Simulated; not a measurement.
**Pu⁴⁹⁺ in [Kr] 4d9: an all-electron calculation**

One table from this session's results is given with a row withheld; the runs are named, their logs left out.

Method: Dirac Kohn-Sham, PBEsol, spin-unpolarised, spherical densities, point nucleus; open shells fill j = l - 1/2 first. Code: a radial shooting solver on a logarithmic mesh, Libxc functionals.

**What is computed**

- element: plutonium (Z = 94)
- charge: +49
- electrons: 45
- configuration: [Kr] 4d9

Set-up of the first run:

Settings of this run:

```text
Z 94
configuration [Kr] 4d9 5s0 5p0
relativity Dirac
functional pbe_sol,pbe_sol
spin unpolarised
j_filling energy
nucleus point
c 137.035999084
```

The run is started by

```bash
$ python run_ks.py task.json out
```

The same process makes all the runs of this session.

One table of the session follows, with a row left open; its other results are not shown here.

It belongs to the step «Radial structure». Sizes of the orbitals, from the radial functions (bohr):

| level | <r> | outermost maximum (interpolated) | 90 % within | nodes |
| --- | --- | --- | --- | --- |
| 1s1/2 | 0.01320 | 0.00780 | 0.0245 | 0 |
| 2s1/2 | 0.05463 | 0.0469 | 0.0866 | 1 |
| 2p1/2 | 0.04413 | 0.0333 | 0.0749 | 0 |
| 2p3/2 | 0.05464 | 0.0425 | 0.0888 | 0 |
| 3s1/2 | 0.1414 | 0.132 | 0.209 | 2 |
| 3p1/2 | 0.1327 | 0.122 | 0.201 | 1 |
| 3p3/2 | 0.1509 | 0.140 | 0.226 | 1 |
| 3d3/2 | 0.1299 | 0.108 | 0.201 | 0 |
| 3d5/2 | 0.1352 | 0.112 | 0.208 | 0 |
| 4s1/2 | 0.2900 | 0.284 | 0.412 | 3 |
| 4p1/2 | 0.2857 | 0.279 | 0.411 | 2 |
| 4p3/2 | 0.3141 | 0.309 | 0.449 | 2 |
| 4d3/2 | ? | ? | ? | ? |
| 4d5/2 | 0.3097 | 0.300 | 0.451 | 1 |
| 5s1/2 | 0.5078 | 0.520 | 0.705 | 4 |
| 5p1/2 | 0.5094 | 0.521 | 0.712 | 3 |
| 5p3/2 | 0.5471 | 0.564 | 0.762 | 3 |

Estimate the missing values for 4d3/2.

**Answer.** <r>: 0.3020; outermost maximum (interpolated): 0.292; 90 % within: 0.441; nodes: 1. In the column «<r>» it lies between 4s1/2 (0.2900) and 4d5/2 (0.3097).

To keep in mind: Spin polarisation and multiplet splitting are left out.

Timing: the run behind this took 0.15 s on one thread of Arm Neoverse N1. The host was shared, so the time is rough.
